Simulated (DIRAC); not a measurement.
# HPb+: PBE0/cc-pVDZ (ECP-SO, core potential, basis special Pb:cc-pVDZ-PP)

We compute a point of an energy scan of HPb+. 

The results are computed with DIRAC 26.1 (patched).

## 1. The molecule

The species is HPb+ (2 atoms), typed as a singlet with charge +1.

Bond lengths: Pb1–H2 1.974 Å.

## 2. A point of an energy scan at PBE0/cc-pVDZ (ECP-SO, core potential, basis special Pb:cc-pVDZ-PP)

The input, mol.mol:

```
DIRAC
HPb
cc-pVDZ
C   2  1           A
       82.    1
Pb        0.00000000      0.00000000      0.00000000
LARGE BASIS cc-pVDZ-PP
ECPLIB ECPDS60MDFSO
        1.    1
H         0.00000000      0.00000000      1.97351000
LARGE BASIS cc-pVDZ
FINISH
```

The input, run.inp:

```
**DIRAC
.TITLE
 HPb, ECP-SO
.WAVE FUNCTION
**HAMILTONIAN
.ECP
.DFT
PBE0
**WAVE FUNCTION
.SCF
**END OF INPUT
```

Launch:

```bash
$ pam --inp=run.inp --mol=mol.mol --noarch --mw=122 --aw=276
```

Standard output:

```text
SCF - CYCLE
                                   -----------

* Convergence on norm of error vector (gradient).
  Desired convergence:1.000D-07
  Allowed convergence:1.000D-06

* ERGVAL - convergence in total energy
* FCKVAL - convergence in maximum change in total Fock matrix
* EVCVAL - convergence in error vector (gradient)
--------------------------------------------------------------------------------------------------------------------------------
           Energy               ERGVAL    FCKVAL    EVCVAL      Conv.acc    CPU          Integrals
--------------------------------------------------------------------------------------------------------------------------------
It.    1    -1.520976731703      0.00D+00  0.00D+00  0.00D+00               0.01123000s   Atom. scrpot
It.    2    -140.8295723817      1.39D+02 -1.11D+01  1.75D+01               0.14100000s   LL
It.    3    -191.0744496736      5.02D+01  5.59D+00  2.48D+00   DIIS   2    0.06700000s   LL
It.    4    -193.0118440675      1.94D+00 -6.94D-01  6.24D-01   DIIS   3    0.06800000s   LL
It.    5    -193.0927230149      8.09D-02 -2.14D-01  3.87D-01   DIIS   4    0.06600000s   LL
It.    6    -193.2059759670      1.13D-01  1.11D-01  6.81D-02   DIIS   5    0.06700000s   LL
It.    7    -193.2085854764      2.61D-03  1.17D-02  8.29D-03   DIIS   6    0.06500000s   LL
It.    8    -193.2086424967      5.70D-05 -1.65D-03  1.27D-03   DIIS   7    0.06700000s   LL
It.    9    -193.2086456652      3.17D-06  1.57D-04  2.58D-04   DIIS   8    0.06600000s   LL
It.   10    -193.2086458965      2.31D-07  3.11D-05  7.91D-05   DIIS   9    0.06500000s   LL
It.   11    -193.2086459013      4.76D-09 -1.44D-05  4.40D-06   DIIS   9    0.06700000s   LL
It.   12    -193.2086459013      1.42D-11 -8.36D-07  4.34D-07   DIIS   9    0.06600000s   LL
It.   13    -193.2086459013      8.53D-14  8.45D-08  1.41D-08   DIIS   9    0.06400000s   LL
--------------------------------------------------------------------------------------------------------------------------------
* Convergence after   13 iterations.
      No 2-ints    :    0.01100000s
      LL           :    0.07241667s

                                   TOTAL ENERGY
                                   ------------

   Charge of molecule : 1

   Electronic energy                        :    -199.10772856716034

   Other contributions to the total energy
   Nuclear repulsion energy                 :       5.89908266589376

   Sum of all contributions to the energy
   Total energy                             :    -193.20864590126658

                                   Eigenvalues
                                   -----------

* Block   1 in E1 :  Omega =  1/2
  * Closed shell, f = 1.0000
 -5.82660968504721  ( 2)    -4.12449886515073  ( 2)    -3.41612757527608  ( 2)    -1.19138815061927  ( 2)    -1.09762050917376  ( 2)
 -0.75653062133438  ( 2)    -0.49894109980895  ( 2)
  * Virtual eigenvalues, f = 0.0000
 -0.34868533362711  ( 2)    -0.19432867818409  ( 2)     0.00391361031600  ( 2)     0.01038178798076  ( 2)     0.07371970998555  ( 2)
  0.10131106274929  ( 2)     0.24928712947880  ( 2)     0.39668311172116  ( 2)     1.14274170786206  ( 2)     1.41550383242101  ( 2)
 57.31418603971309  ( 2)

* Block   2 in E1 :  Omega =  3/2
  * Closed shell, f = 1.0000
 -3.42671227790006  ( 2)    -1.20374327065267  ( 2)    -1.10145183726176  ( 2)
  * Virtual eigenvalues, f = 0.0000
 -0.31309457051823  ( 2)     0.08057362602287  ( 2)     0.09802559371344  ( 2)     0.11555736037612  ( 2)     1.14305406118061  ( 2)

* Block   3 in E1 :  Omega =  5/2
  * Closed shell, f = 1.0000
 -1.11309850113345  ( 2)
  * Virtual eigenvalues, f = 0.0000
  0.11937761145897  ( 2)

* Occupation in fermion symmetry E1
  * Inactive orbitals
      1/2  1/2  3/2  1/2  3/2  1/2  5/2  3/2  1/2  1/2  1/2
  * Virtual orbitals
      1/2  3/2  1/2  1/2  1/2  1/2  3/2  3/2  1/2  3/2  5/2  1/2  1/2  1/2  3/2  1/2  1/2

* Occupation of subblocks
                       E1 :   1/2  3/2  5/2
  closed shells (f=1.0000):    7    3    1
 virtual shells (f=0.0000):   11    5    1
tot.num. of pos.erg shells:   18    8    2

* HOMO - LUMO gap:

    E(LUMO) :    -0.34868533 au (symmetry E1 )
  - E(HOMO) :    -0.49894110 au (symmetry E1 )
  ------------------------------------------
    gap     :     0.15025577 au

 * Closing HDF5 checkpoint file
    - Checkpoint file contains all required data, can be used for restarts
    - Checkpoint file closed

*****************************************************
********** E N D   of   D I R A C  output  **********
*****************************************************

>>>> Total WALL time used in DIRAC: 1s
```

It took 1 s on 1 thread of Arm Neoverse V1, shared host; peak memory 0.072 GiB.

## 3. Outcome

Level: PBE0/cc-pVDZ (ECP-SO, core potential, basis special Pb:cc-pVDZ-PP).

```
     quantity          value
 total energy  -193.20865 Eh
  HOMO energy      -13.58 eV
  LUMO energy       -9.49 eV
HOMO–LUMO gap        4.09 eV
```
